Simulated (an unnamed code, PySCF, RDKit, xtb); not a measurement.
# Solving CHFGaO, step by step, part 2 of 2

Task: start from the formula CHFGaO (odd number of electrons), draw up candidate structures, narrow them down in stages, and characterise the one that lies lowest at 298.15 K.

xtb, the unnamed code and PySCF; isolated molecules. The steps go on from the part before.

**12. Putting it together**

Energies in kcal/mol from c643; G adds the thermal terms to the CCSD(T)/def2-SVP + MP2/def2-TZVPP - MP2/def2-SVP energy. The columns left of the relaxed level are at the tight-binding geometries.

| label | SMILES | spin | GFN2-xTB | HF/STO-3G | r2SCAN-D4/def2-SVP | PBE0-D3(BJ)/def2-SVP | HF/def2-SVP | MP2/def2-SVP | CCSD(T)/def2-SVP + MP2/def2-TZVPP - MP2/def2-SVP | G | share at equilibrium | T1 |
| --- | --- | --- | --- | --- | --- | --- | --- | --- | --- | --- | --- | --- |
| c643 | O=[C][GaH][F] | doublet | 0.0 | 0.0 | 0.0 | 0.0 | 0.0 | 0.0 | 0.0 | 0.0 | 100.0 % | 0.020 |
| c986a | O=[CH][Ga][F] | doublet | -21.0 | -15.7 | -6.0 | 0.5 | 5.6 | 8.6 | 4.5 | 5.8 | < 0.1 % | 0.025 |
| c877a | F[CH][O][Ga] | doublet | -20.3 | -29.7 | -0.4 | 4.1 | 3.5 | 17.8 | 13.7 | 17.1 | < 0.1 % | 0.020 |

Lowest found: c643, `O=[C][GaH][F]`, a doublet of point group C1. Bond lengths: C1–Ga3 2.019 Å, F2–Ga3 1.759 Å, C1–O4 1.149 Å, Ga3–H5 1.557 Å. Angles: C1–Ga3–F2 107.2°, Ga3–C1–O4 152.4°, C1–Ga3–H5 118.5°, F2–Ga3–H5 121.2°.

```xyz
5

C    -1.0713   -0.4352   -0.0356
F     0.5959    1.9941   -0.8021
Ga    0.7792    0.3615   -0.1729
O    -1.9127   -1.1262   -0.4040
H     1.8103    0.0413    0.9485
```

**13. Density, orbitals and dipole (PBE0/def2-TZVPD)**

Input file input.yaml:

```yaml
crystal:
  periodic: [false, false, false]
  atoms:
    - {symbol: C, position_ang: [-1.071294, -0.435189, -0.035597]}
    - {symbol: F, position_ang: [0.595899, 1.994051, -0.802121]}
    - {symbol: Ga, position_ang: [0.779244, 0.361544, -0.172858]}
    - {symbol: O, position_ang: [-1.912663, -1.126167, -0.404019]}
    - {symbol: H, position_ang: [1.810342, 0.041281, 0.948467]}
basis:
  gaussian: {orbitals: def2-TZVPD}
magnetization: {spin_polarized: true, initial_magnetization: 1}
hamiltonian: {xc: {name: PBE0}}
output: {forces: true, orbitals: {seedname: orbitals}}
```

Launch:

```
dft run input.yaml --threads 1 --pin off --max-ram 2610MiB --events-out events.jsonl --progress --plain --runs-dir runs
```

The program printed (excerpt; [...] marks lines left out):

```text
Warning: RAYON_NUM_THREADS=1 ignored (pool sized by the plan → 1); use --threads N
Functional definition: PBE0
  name "PBE0"
[...]
1030 factors; their error is unknown
[...]
mean field -58184.35469005 eV, -2138.2355960873 hartree, gradient 3.5e-5 eV, S^2 0.754188; 2 other end points of the search recorded, 0 dependent functions left out
[...]
reference -58184.35473036 eV, -2138.2355975688 hartree; 28, 27 occupied and 152, 153 virtual orbitals, 1030 factors
Total energy: -58184.35473036 eV, -2138.2355975688 hartree
Atom 0 at    -1.071294    -0.435189    -0.035597 Å, force    -0.454646    -0.341812    -0.197086 eV/Å
Atom 1 at     0.595899     1.994051    -0.802121 Å, force    -0.017678     0.024344    -0.008433 eV/Å
Atom 2 at     0.779244     0.361544    -0.172858 Å, force     0.096666    -0.025066     0.047621 eV/Å
Atom 3 at    -1.912663    -1.126167    -0.404019 Å, force     0.398454     0.331283     0.187489 eV/Å
Atom 4 at     1.810342     0.041281     0.948467 Å, force    -0.022797     0.011250    -0.029591 eV/Å
Dipole moment:     0.082197    -0.407999     0.145982 e Å
```

Wall time 34 s (1 thread of Intel Xeon at 2.50GHz (Skylake/Cascade Lake), shared host).

**14. Frequencies after a tight-binding relaxation (GFN2-xTB)**

Input file start.xyz:

```xyz
5
c643
C     -1.071294    -0.435189    -0.035597
F      0.595899     1.994051    -0.802121
Ga     0.779244     0.361544    -0.172858
O     -1.912663    -1.126167    -0.404019
H      1.810342     0.041281     0.948467
```

Launch:

```
xtb start.xyz --gfn 2 --ohess tight --uhf 1
```

The program printed (excerpt; [...] marks lines left out):

```text
* xtb version 6.7.1
[...]
          :  # basis functions                  23          :
[...]
          :  # electrons                        21          :
[...]
          :  Hamiltonian                  GFN2-xTB          :
[...]
          :  net charge                          0          :
          :  unpaired electrons                  1          :
[...]
   *** convergence criteria satisfied after 11 iterations ***
[...]
   *** GEOMETRY OPTIMIZATION CONVERGED AFTER 45 ITERATIONS ***
[...]
   *** convergence criteria satisfied after 3 iterations ***
[...]
         ::                     SUMMARY                     ::
         :::::::::::::::::::::::::::::::::::::::::::::::::::::
         :: total energy             -12.622727345363 Eh    ::
         :: gradient norm              0.000074689252 Eh/a0 ::
         :: HOMO-LUMO gap              1.481671070860 eV    ::
         ::.................................................::
         :: SCC energy               -12.689301590351 Eh    ::
         :: -> isotropic ES            0.031926966219 Eh    ::
         :: -> anisotropic ES          0.002240119417 Eh    ::
         :: -> anisotropic XC          0.000989735396 Eh    ::
         :: -> dispersion             -0.001944771757 Eh    ::
         :: repulsion energy           0.066574244988 Eh    ::
         :: add. restraining           0.000000000000 Eh    ::
         :: total charge              -0.000000000000 e     ::
         :::::::::::::::::::::::::::::::::::::::::::::::::::::
[...]
        11        1.0000           -0.3722742             -10.1301 (HOMO)
        12                         -0.3178240              -8.6484 (LUMO)
[...]
     #   Z          covCN         q      C6AA      α(0)
     1   6 C        1.624     0.127    28.680     8.709
     2   9 F        0.693    -0.282    12.129     4.112
     3  31 Ga       2.324     0.211   213.370    32.758
     4   8 O        0.856    -0.084    16.287     5.411
     5   1 H        0.863     0.028     2.638     2.544
[...]
          | TOTAL ENERGY              -12.622727345363 Eh   |
          | TOTAL ENTHALPY            -12.604022095142 Eh   |
          | TOTAL FREE ENERGY         -12.642387840580 Eh   |
          | GRADIENT NORM               0.000074827505 Eh/α |
[...]
```

**15. Electronic excitations (TD-CAM-B3LYP/def2-SVPD)**

Input file calc.py:

```python
from pyscf import gto, dft, tdscf

mol = gto.Mole()
mol.atom = '''
C   -1.071294  -0.435189  -0.035597
F    0.595899   1.994051  -0.802121
Ga   0.779244   0.361544  -0.172858
O   -1.912663  -1.126167  -0.404019
H    1.810342   0.041281   0.948467
'''
mol.max_memory = 1860
mol.basis = 'def2-svpd'
mol.verbose = 3
mol.spin = 1
mol.build()

calc0 = dft.UKS(mol, xc='cam-b3lyp')
calc0 = calc0.density_fit(auxbasis='def2-universal-jkfit')
calc0.grids.level = 2
calc0.max_cycle = 100
calc0.kernel()
if not calc0.converged:
    calc0 = calc0.newton().run(calc0.mo_coeff, calc0.mo_occ)

etot = calc0.e_tot
print('E = %.10f Eh' % etot)

td = tdscf.TDA(calc0)
td.nstates = 5
td.kernel()
td.analyze()
roots = td.e * 27.211386
osc = td.oscillator_strength()
print('state   eV      nm      f')
for i, (w, f) in enumerate(zip(roots, osc), 1):
    print('%3d %9.4f %8.1f %9.5f' % (i, w, 1239.842 / w, f))
```

Launch:

```
OMP_NUM_THREADS=1 python calc.py
```

The program printed:

```text
WARN: HOMO -0.135963305924857 >= LUMO -0.135963305924858

converged SCF energy = -2138.27181352225  <S^2> = 0.75477083  2S+1 = 2.0047652
E = -2138.2718135223 Eh
```

Time ran out before the run finished.

**16. The cation at the same geometry (PBE0/def2-TZVPD)**

input.yaml, as its differences from that of step 13:

```diff
@@ -10,4 +10,3 @@
   gaussian: {orbitals: def2-TZVPD}
-magnetization: {spin_polarized: true, initial_magnetization: 1}
+total_charge: 1
 hamiltonian: {xc: {name: PBE0}}
-output: {forces: true, orbitals: {seedname: orbitals}}
```

Launch:

```
dft run input.yaml --threads 1 --pin off --max-ram 2610MiB --events-out events.jsonl --progress --plain --runs-dir runs
```

The program printed:

```text
Warning: RAYON_NUM_THREADS=1 ignored (pool sized by the plan → 1); use --threads N
Functional definition: PBE0
  name "PBE0"
  parameter a = 0.25
  parameter kappa = 0.804
  parameter beta = 0.06672455060314922
  exchange = (1 - a)*pbe_x(kappa = kappa, mu = beta*pi^2/3) + a*exact_x
  correlation = pbe_c(beta = beta)
1030 factors; their error is unknown
mean field evaluation 1: about -58162.5722 eV, gradient 9.6e1 eV
mean field evaluation 2: about -58013.7460 eV, gradient 2.7e2 eV
mean field evaluation 4: about -58173.9164 eV, gradient 3.8e1 eV
mean field evaluation 8: about -58176.0789 eV, gradient 1.3e-1 eV
mean field evaluation 16: about -58176.2666 eV, gradient 1.8e-4 eV
mean field -58176.26661378 eV, -2137.9383647666 hartree, gradient 2.3e-5 eV, S^2 0.000000; 0 other end points of the search recorded, 0 dependent functions left out
reference -58176.26664813 eV, -2137.9383660291 hartree; 27, 27 occupied and 153, 153 virtual orbitals, 1030 factors
Total energy: -58176.26664813 eV, -2137.9383660291 hartree
```

Run time: 13 s. Hardware: 1 thread of Intel Xeon at 2.50GHz (Skylake/Cascade Lake), shared host.

Difference from the parent: 8.09 eV. Only this spin of the product was run; a higher spin can lie lower.

**17. The anion at the same geometry (PBE0/def2-TZVPD)**

input.yaml, as its differences from that of step 16:

```diff
@@ -10,3 +10,4 @@
   gaussian: {orbitals: def2-TZVPD}
-total_charge: 1
-hamiltonian: {xc: {name: PBE0}}
+total_charge: -1
+hamiltonian: {xc: pbe0}
+scf: {lower_state_search: off}
```

Launch:

```
dft run input.yaml --threads 1 --pin off --max-ram 2610MiB --events-out events.jsonl --progress --plain --runs-dir runs
```

The program printed (excerpt; [...] marks lines left out):

```text
Warning: RAYON_NUM_THREADS=1 ignored (pool sized by the plan → 1); use --threads N
Functional definition: PBE0
  name "PBE0"
[...]
1030 factors; their error is unknown
[...]
mean field -58185.30326778 eV, -2138.2704556760 hartree, gradient 9.3e-6 eV, S^2 0.000000; 0 other end points of the search recorded, 0 dependent functions left out
reference -58185.30331076 eV, -2138.2704572554 hartree; 28, 28 occupied and 152, 152 virtual orbitals, 1030 factors
Total energy: -58185.30331076 eV, -2138.2704572554 hartree
Checks for a lower state left out: stability, starts, cluster_reference, orbital_swaps, neighbouring_geometries, increment
```

Run time: 9.6 s. Hardware: 1 thread of Intel Xeon at 2.50GHz (Skylake/Cascade Lake), shared host.

Parent less the species with the added electron: 0.95 eV.

**18. The quartet at the same geometry (PBE0/def2-TZVPD)**

input.yaml, as its differences from that of step 17:

```diff
@@ -9,5 +9,8 @@
 basis:
-  gaussian: {orbitals: def2-TZVPD}
-total_charge: -1
-hamiltonian: {xc: pbe0}
-scf: {lower_state_search: off}
+  gaussian:
+    orbitals: def2-TZVPD
+magnetization:
+  spin_polarized: true
+  initial_magnetization: 3
+hamiltonian:
+  xc: pbe0
```

Launch:

```
dft run input.yaml --threads 1 --pin off --max-ram 2610MiB --events-out events.jsonl --progress --plain --runs-dir runs
```

The program printed:

```text
Warning: RAYON_NUM_THREADS=1 ignored (pool sized by the plan → 1); use --threads N
Functional definition: PBE0
  name "PBE0"
  parameter a = 0.25
  parameter kappa = 0.804
  parameter beta = 0.06672455060314922
  exchange = (1 - a)*pbe_x(kappa = kappa, mu = beta*pi^2/3) + a*exact_x
  correlation = pbe_c(beta = beta)
1030 factors; their error is unknown
mean field evaluation 1: about -58166.1946 eV, gradient 5.0e1 eV
mean field evaluation 2: about -58020.8327 eV, gradient 1.6e2 eV
mean field evaluation 4: about -58169.5068 eV, gradient 4.2e1 eV
mean field evaluation 8: about -58178.1641 eV, gradient 6.7e-1 eV
mean field evaluation 16: about -58178.3622 eV, gradient 3.2e-2 eV
mean field evaluation 32: about -58178.3623 eV, gradient 6.2e-5 eV
mean field -58178.36226623 eV, -2138.0153785735 hartree, gradient 2.8e-5 eV, S^2 3.765578; 6 other end points of the search recorded, 0 dependent functions left out
reference -58178.36231112 eV, -2138.0153802233 hartree; 29, 26 occupied and 151, 154 virtual orbitals, 1030 factors
Total energy: -58178.36231112 eV, -2138.0153802233 hartree
```

It took 59 s on 1 thread of Intel Xeon at 2.50GHz (Skylake/Cascade Lake), shared host.

It lies 5.99 eV above the doublet.

**19. Stability of the SCF solution (PBE0/def2-SVP)**

Input file job.py:

```python
# O=[C][GaH][F]
from pyscf import gto, dft

mol = gto.M(
    atom=[
    ('C', (-1.071294, -0.435189, -0.035597)),
    ('F', (0.595899, 1.994051, -0.802121)),
    ('Ga', (0.779244, 0.361544, -0.172858)),
    ('O', (-1.912663, -1.126167, -0.404019)),
    ('H', (1.810342, 0.041281, 0.948467)),
],
    max_memory=1860,
    verbose=3,
    spin=1,
    basis='def2-svp',
)

mf = dft.UKS(mol)
mf.xc = 'pbe0'
mf = mf.density_fit(auxbasis='def2-universal-jkfit')
mf.grids.level = 3
mf.max_cycle = 100
mf.kernel()
if not mf.converged:
    mf = mf.newton().run(mf.mo_coeff, mf.mo_occ)

e_final = mf.e_tot
print('E = %.10f Eh' % e_final)
mo_i, mo_e, stable_i, stable_e = mf.stability(internal=True, external=True, return_status=True)
print('stable: internal', stable_i, 'external', stable_e)
```

Launch:

```
OMP_NUM_THREADS=1 python job.py
```

The program printed:

```text
WARN: HOMO -0.148776687484642 >= LUMO -0.148776687484642

converged SCF energy = -2137.72659635217  <S^2> = 0.75366105  2S+1 = 2.0036577
E = -2137.7265963522 Eh
<class 'pyscf.df.df_jk.DFUKS'> wavefunction is stable in the internal stability analysis
<class 'pyscf.df.df_jk.DFUKS'> wavefunction is stable in the real -> complex stability analysis
<class 'pyscf.df.df_jk.DFUKS'> wavefunction has an UHF/UKS -> GHF/GKS instability
stable: internal True external False
```

The stability test raises a flag; for an open shell a flag towards a general spinor solution can be the free rotation of the spin.

**20. What came out**

The summary covers parts 1 to 2.

| quantity | value |
| --- | --- |
| lowest structure found | O=[C][GaH][F], doublet, C1 |
| next finalist | O=[CH][Ga][F], doublet, 5.8 kcal/mol higher in G |
| share at equilibrium, among the finalists | 100.0 % |
| funnel | 25 starts, 14 minima at GFN2-xTB, 5 screening runs, 4 relaxed, 3 ranked |
| harmonic wavenumbers, lowest and highest (PBE0-D3(BJ)/def2-SVP) | 101 and 2084 cm⁻¹ |
| rotational constants, same geometry | 0.427, 0.09163, 0.07645 cm⁻¹ |
| dipole moment (PBE0/def2-TZVPD) | 2.12 D |
| HOMO energy (highest over α and β) (PBE0/def2-TZVPD) | -5.84 eV |
| LUMO energy (lowest over α and β) (PBE0/def2-TZVPD) | -2.85 eV |
| vertical ionisation energy (to the singlet cation) | 8.09 eV |
| vertical electron affinity | 0.95 eV |
| vertical quartet less doublet | +5.99 eV |

What this shows: `O=[C][GaH][F]` comes out lowest. Among the finalists first place is clear (5.8 kcal/mol); structures outside the list aren't covered. PBE0-D3(BJ)/def2-SVP, HF/def2-SVP and MP2/def2-SVP already put its bonding pattern lowest among the structures in one piece; GFN2-xTB and r2SCAN-D4/def2-SVP favour the doublet O=[CH][Ga][F]; HF/STO-3G favours the doublet F[CH][O][Ga]. A loose complex, [CH][O].[F][Ga] ‡, lay +5.0 kcal/mol from the best structure in one piece at the screening level; it was neither relaxed nor ranked, and may be the true minimum. The stability test raises a flag; for an open shell a flag towards a general spinor solution can be the free rotation of the spin. The search is not exhaustive (a finite list of starts, one conformer a finalist), so a lower isomer can't be ruled out.

‡ marks the bonded skeleton alone, with all bonds drawn single: no Lewis structure was assigned that passes a check against the bond lengths.
